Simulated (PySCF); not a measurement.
**GeH2O (SMILES [O]=[GeH2]): SVWN5/cc-pVTZ**

What is the vertical ionisation energy of GeH2O at SVWN5/cc-pVTZ? Input form: a Python script.

The results are computed with PySCF 2.14.0.

2 further runs of the same task are left out: 2 set aside as unsound or not needed.

## Step 1: The molecule

GeH2O has 4 atoms, charge 0, and is taken as a singlet. SMILES: `[O]=[GeH2]`. Geometry: a GFN2-xTB relaxation, a rough one for these elements and not checked as a minimum.

Bond lengths: O1–Ge2 1.574 Å, Ge2–H3 1.525 Å, Ge2–H4 1.525 Å. Angles: O1–Ge2–H3 124.2°, O1–Ge2–H4 124.2°, H3–Ge2–H4 111.5°.

## Step 2: A single-point energy at SVWN5/cc-pVTZ

File calc.py:

```python
from pyscf import gto, dft

mol = gto.Mole()
mol.atom = 'O -0.057340 -0.939430 1.305970; Ge -0.001210 -0.020580 0.028630; H -1.112200 0.070350 -1.011580; H 1.170750 0.889670 -0.323020'
mol.verbose = 3
mol.charge = 0
mol.max_memory = 1860
mol.basis = 'cc-pvtz'
mol.build()

ks = dft.RKS(mol)
ks.xc = 'svwn'
ks.conv_tol = 1e-10
ks.grids.level = 5
ks.kernel()
if not ks.converged:
    ks = ks.newton().run(ks.mo_coeff, ks.mo_occ)

e_final = ks.e_tot
print('E = %.10f Eh' % e_final)
```

Run with:

```
OMP_NUM_THREADS=1 python calc.py
```

Log:

```text
converged SCF energy = -2149.75386349923
E = -2149.7538634992 Eh
```

It took 5.1 s on 1 thread of Intel Xeon 6975P-C (Granite Rapids), shared host; peak memory 0.33 GiB.

## Step 3: The doublet cation

File input.py:

```python
from pyscf import gto, dft

mol = gto.M(
    atom='O -0.057340 -0.939430 1.305970; Ge -0.001210 -0.020580 0.028630; H -1.112200 0.070350 -1.011580; H 1.170750 0.889670 -0.323020',
    charge=1,
    verbose=3,
    spin=1,
    max_memory=1860,
    basis='cc-pvtz',
)

mf = dft.UKS(mol)
mf.xc = 'svwn'
mf.grids.level = 5
mf.conv_tol = 1e-10
mf.kernel()
if not mf.converged:
    mf = mf.newton().run(mf.mo_coeff, mf.mo_occ)

e_final = mf.e_tot
print('E(%s) = %.9f' % ('SVWN5', e_final))
```

Run with:

```
OMP_NUM_THREADS=1 python input.py
```

Log:

```text
converged SCF energy = -2149.36965192958  <S^2> = 0.75562907  2S+1 = 2.0056212
E(SVWN5) = -2149.369651930
```

Run time: 9 s. Hardware: 1 thread of Intel Xeon 6975P-C (Granite Rapids), shared host; peak memory 0.33 GiB.

## Step 4: Outcome

Level: SVWN5/cc-pVTZ.

```
                                          quantity           value
                       singlet GeH2O: total energy  -2149.75386 Eh
                      singlet GeH2O: dipole moment          3.36 D
                        singlet GeH2O: HOMO energy        -6.51 eV
                        singlet GeH2O: LUMO energy        -3.30 eV
                      singlet GeH2O: HOMO–LUMO gap         3.20 eV
                      doublet cation: total energy  -2149.36965 Eh
doublet cation: HOMO energy (highest over α and β)       -15.81 eV
 doublet cation: LUMO energy (lowest over α and β)       -14.40 eV
                              doublet cation: ⟨S²⟩           0.756
vertical ionisation energy (to the doublet cation)       10.455 eV
```

Removing an electron at fixed nuclei costs 10.45 eV (1009 kJ/mol). −ε(HOMO) before ionisation, 6.51 eV, is 3.95 eV below this ionisation energy.
